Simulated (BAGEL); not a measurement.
**A workflow on C3H2F4 (SMILES F/C=C/C(F)(F)F)**

Wanted: a single-point energy (HF/def2-SVP), then a single-point energy (NEVPT2(2,2)/def2-SVP) of C3H2F4. 

Program for the calculation: BAGEL 1.2.2.

2 further runs of the same task are left out: 2 set aside as unsound or not needed.

## (1) Starting point

C3H2F4 has 9 atoms, charge 0, and is taken as a singlet. SMILES: `F/C=C/C(F)(F)F`. The coordinates come from a PBE0-D4/def2-TZVP relaxation.

Bond lengths: F1–C2 1.325 Å, C2–C3 1.319 Å, C3–C4 1.485 Å, C4–F5 1.341 Å, C4–F6 1.341 Å, C4–F7 1.339 Å, C2–H8 1.083 Å, C3–H9 1.082 Å. Some angles: F1–C2–C3 121.5°, C2–C3–C4 121.6°, C3–C4–F5 111.3°, C3–C4–F6 111.3°, C3–C4–F7 112.7°, F5–C4–F6 106.6°, F5–C4–F7 107.3°, F6–C4–F7 107.3°, F1–C2–H8 113.1°, C3–C2–H8 125.3°.

## (2) The energy at HF/def2-SVP (density fitting with svp-jkfit) (run 1)

Input file hf.json:

```json
{ "bagel" : [

{
  "title" : "molecule",
  "basis" : "svp",
  "df_basis" : "svp-jkfit",
  "geometry" : [
    { "atom" : "F", "xyz" : [     1.11548454,    -3.89064373,     2.68180672 ] },
    { "atom" : "C", "xyz" : [     1.04410959,    -2.18599739,     0.84797869 ] },
    { "atom" : "C", "xyz" : [    -0.46366509,    -0.20554551,     0.96684247 ] },
    { "atom" : "C", "xyz" : [    -0.54613274,     1.70627151,    -1.08626938 ] },
    { "atom" : "F", "xyz" : [    -2.87104389,     1.89023635,    -2.07733624 ] },
    { "atom" : "F", "xyz" : [     0.05823947,     4.01005553,    -0.22111496 ] },
    { "atom" : "F", "xyz" : [     1.04123909,     1.17323646,    -2.98255474 ] },
    { "atom" : "H", "xyz" : [     2.32500375,    -2.60802992,    -0.69224258 ] },
    { "atom" : "H", "xyz" : [    -1.70328763,     0.11041670,     2.56288625 ] }
  ]
},

{ "title" : "hf" },

{ "title" : "print", "file" : "orbitals.molden", "orbitals" : "true" }

]}
```

Run with:

```sh
$ BAGEL_NUM_THREADS=1 BAGEL hf.json > hf.out
```

Standard output:

```text
* using 1 threads per process

  ===============================================================
  ===============================================================

  *** Geometry ***

  { "atom" : "F", "xyz" : [      1.115485,     -3.890644,      2.681807 ] },
  { "atom" : "C", "xyz" : [      1.044110,     -2.185997,      0.847979 ] },
  { "atom" : "C", "xyz" : [     -0.463665,     -0.205546,      0.966842 ] },
  { "atom" : "C", "xyz" : [     -0.546133,      1.706272,     -1.086269 ] },
  { "atom" : "F", "xyz" : [     -2.871044,      1.890236,     -2.077336 ] },
  { "atom" : "F", "xyz" : [      0.058239,      4.010056,     -0.221115 ] },
  { "atom" : "F", "xyz" : [      1.041239,      1.173236,     -2.982555 ] },
  { "atom" : "H", "xyz" : [      2.325004,     -2.608030,     -0.692243 ] },
  { "atom" : "H", "xyz" : [     -1.703288,      0.110417,      2.562886 ] },

  Number of auxiliary basis functions:      569

  Since a DF basis is specified, we compute 2- and 3-index integrals:
    o Being stored without compression. Storage requirement is 0.053 GB

  Number of basis functions:      108
  Number of electrons      :       56

    * METHOD: MOLECULE                             0.89

  *** RHF ***

  === Nuclear Repulsion ===
   319.6506905217

      * DIIS with orbital gradients will be used.

  === RHF iteration (svp) ===
      0       -511.79032642          0.01851140           0.32
      1       -512.00155017          0.01153549           0.30
      2       -512.09520227          0.00136668           0.31
      3       -512.09729024          0.00042112           0.22
      4       -512.09748644          0.00011004           0.23
      5       -512.09750186          0.00003157           0.23
      6       -512.09750399          0.00001546           0.23
      7       -512.09750439          0.00000382           0.25
      8       -512.09750442          0.00000180           0.32
      9       -512.09750442          0.00000069           0.31
     10       -512.09750442          0.00000028           0.30
     11       -512.09750442          0.00000008           0.23
     12       -512.09750442          0.00000003           0.22
     13       -512.09750442          0.00000001           0.27
    * SCF iteration converged.

    * Permanent dipole moment:
           (   -0.185710,     0.426593,    -0.194021) a.u.

    * METHOD: HF                                   4.35

    * METHOD: PRINT                                0.06

  ===============================================================
```

Wall time 5.7 s (1 thread of Intel Xeon Platinum 8259CL at 2.50GHz (Skylake/Cascade Lake), shared host); peak memory 0.19 GiB.

## (3) The energy at NEVPT2(2,2)/def2-SVP (density fitting with svp-jkfit) (run 2)

Input file nevpt2.json:

```json
{ "bagel": [

{
  "title": "molecule",
  "basis": "svp",
  "df_basis": "svp-jkfit",
  "angstrom": false,
  "geometry": [
    { "atom": "F", "xyz": [  1.11548454, -3.89064373,  2.68180672 ] },
    { "atom": "C", "xyz": [  1.04410959, -2.18599739,  0.84797869 ] },
    { "atom": "C", "xyz": [ -0.46366509, -0.20554551,  0.96684247 ] },
    { "atom": "C", "xyz": [ -0.54613274,  1.70627151, -1.08626938 ] },
    { "atom": "F", "xyz": [ -2.87104389,  1.89023635, -2.07733624 ] },
    { "atom": "F", "xyz": [  0.05823947,  4.01005553, -0.22111496 ] },
    { "atom": "F", "xyz": [  1.04123909,  1.17323646, -2.98255474 ] },
    { "atom": "H", "xyz": [  2.32500375, -2.60802992, -0.69224258 ] },
    { "atom": "H", "xyz": [ -1.70328763,  0.11041670,  2.56288625 ] }
  ]
},
{
  "title": "hf"
},
{
  "title": "nevpt2",
  "nstate": 1,
  "nact": 2,
  "nclosed": 27,
  "nspin": 0,
  "active": [8, 33],
  "maxiter": 200,
  "natocc": true,
  "ncore": 7
},
{
  "title": "print",
  "file": "orbitals.molden",
  "orbitals": true
}

]}
```

Run with:

```sh
$ BAGEL_NUM_THREADS=1 BAGEL nevpt2.json > nevpt2.out
```

Standard output:

```text
* using 1 threads per process

  ===============================================================
  ===============================================================

  *** Geometry ***

  { "atom" : "F", "xyz" : [      1.115485,     -3.890644,      2.681807 ] },
  { "atom" : "C", "xyz" : [      1.044110,     -2.185997,      0.847979 ] },
  { "atom" : "C", "xyz" : [     -0.463665,     -0.205546,      0.966842 ] },
  { "atom" : "C", "xyz" : [     -0.546133,      1.706272,     -1.086269 ] },
  { "atom" : "F", "xyz" : [     -2.871044,      1.890236,     -2.077336 ] },
  { "atom" : "F", "xyz" : [      0.058239,      4.010056,     -0.221115 ] },
  { "atom" : "F", "xyz" : [      1.041239,      1.173236,     -2.982555 ] },
  { "atom" : "H", "xyz" : [      2.325004,     -2.608030,     -0.692243 ] },
  { "atom" : "H", "xyz" : [     -1.703288,      0.110417,      2.562886 ] },

  Number of auxiliary basis functions:      569

  Since a DF basis is specified, we compute 2- and 3-index integrals:
    o Being stored without compression. Storage requirement is 0.053 GB

  Number of basis functions:      108
  Number of electrons      :       56

    * METHOD: MOLECULE                             0.83

  *** RHF ***

  === Nuclear Repulsion ===
   319.6506905217

      * DIIS with orbital gradients will be used.

  === RHF iteration (svp) ===
      0       -511.79032642          0.01851140           0.23
      1       -512.00155017          0.01153549           0.22
      2       -512.09520227          0.00136668           0.21
      3       -512.09729024          0.00042112           0.21
      4       -512.09748644          0.00011004           0.21
      5       -512.09750186          0.00003157           0.22
      6       -512.09750399          0.00001546           0.21
      7       -512.09750439          0.00000382           0.21
      8       -512.09750442          0.00000180           0.21
      9       -512.09750442          0.00000069           0.20
     10       -512.09750442          0.00000028           0.21
     11       -512.09750442          0.00000008           0.20
     12       -512.09750442          0.00000003           0.21
     13       -512.09750442          0.00000001           0.20
    * SCF iteration converged.

    * Permanent dipole moment:
           (   -0.185710,     0.426593,    -0.194021) a.u.

    * METHOD: HF                                   3.40

    * freezing 7 orbitals
  ---------------------------
      CASSCF calculation
  ---------------------------

    ==== Active orbitals : =====
         Orbital 8
         Orbital 33
    ============================

    * nstate   :      1
    * nclosed  :     27
    * nact     :      2
    * nvirt    :     79
  === CASSCF iteration (svp) ===

    * Using the second-order algorithm

      0  0      -512.09757364     1.40e-05      0.05

      1  0      -512.10432331     6.65e-04      1.15

      2  0      -512.11631701     8.32e-04      1.29

      3  0      -512.12021672     3.39e-04      1.59

      4  0      -512.12043093     1.70e-04      1.36

      5  0      -512.12044258     6.68e-05      1.58

      6  0      -512.12044357     2.36e-05      1.80

      7  0      -512.12044368     8.06e-06      1.74

      8  0      -512.12044369     2.72e-06      1.63

      9  0      -512.12044369     9.18e-07      1.70

     10  0      -512.12044369     3.09e-07      1.76

     11  0      -512.12044369     1.04e-07      1.49

     12  0      -512.12044369     3.50e-08      1.37

     13  0      -512.12044369     1.18e-08      1.61

     14  0      -512.12044369     3.95e-09      1.40

    * Second-order optimization converged. *

     guess   0:   closed 1.                   open ..

  === FCI iteration ===

      0  0      -512.09713430     1.17e-01      0.00
      1  0      -512.12036050     5.33e-03      0.00
      2  0 *    -512.12044369     1.57e-15      0.00

     * ci vector, state   0, <S^2> = 0.0000
       2.     0.9950391914
       .2    -0.0994837052

  === DF-NEVPT2 calculation ===

    * 3-index integral transformation done
    * assembly done

      NEVPT2 correlation energy:   -1.0882986065      1.57

          (+0)     -0.9717880688
          (+0)'    -0.0509213900
          (+1)     -0.0169377232
          (+1)'    -0.0000000000
          (+2)     -0.0008268241
          (-1)     -0.0424600895
          (-1)'     0.0000000000
          (-2)     -0.0053645109

      NEVPT2 total energy:       -513.2087422959

    * METHOD: NEVPT2                              24.34

    * METHOD: PRINT                                0.06

  ===============================================================
```

It took 29 s on 1 thread of Intel Xeon Platinum 8259CL at 2.50GHz (Skylake/Cascade Lake), shared host; peak memory 0.19 GiB.

## (4) Outcome

| quantity | value |
| --- | --- |
| run 1, HF/def2-SVP: total energy | -512.09750 Eh |
| run 1, HF/def2-SVP: dipole moment | 1.28 D |
| run 1, HF/def2-SVP: HOMO energy | -11.59 eV |
| run 1, HF/def2-SVP: LUMO energy | 3.52 eV |
| run 1, HF/def2-SVP: HOMO–LUMO gap | 15.11 eV |
| run 2, NEVPT2(2,2)/def2-SVP: total energy | -513.20874 Eh |
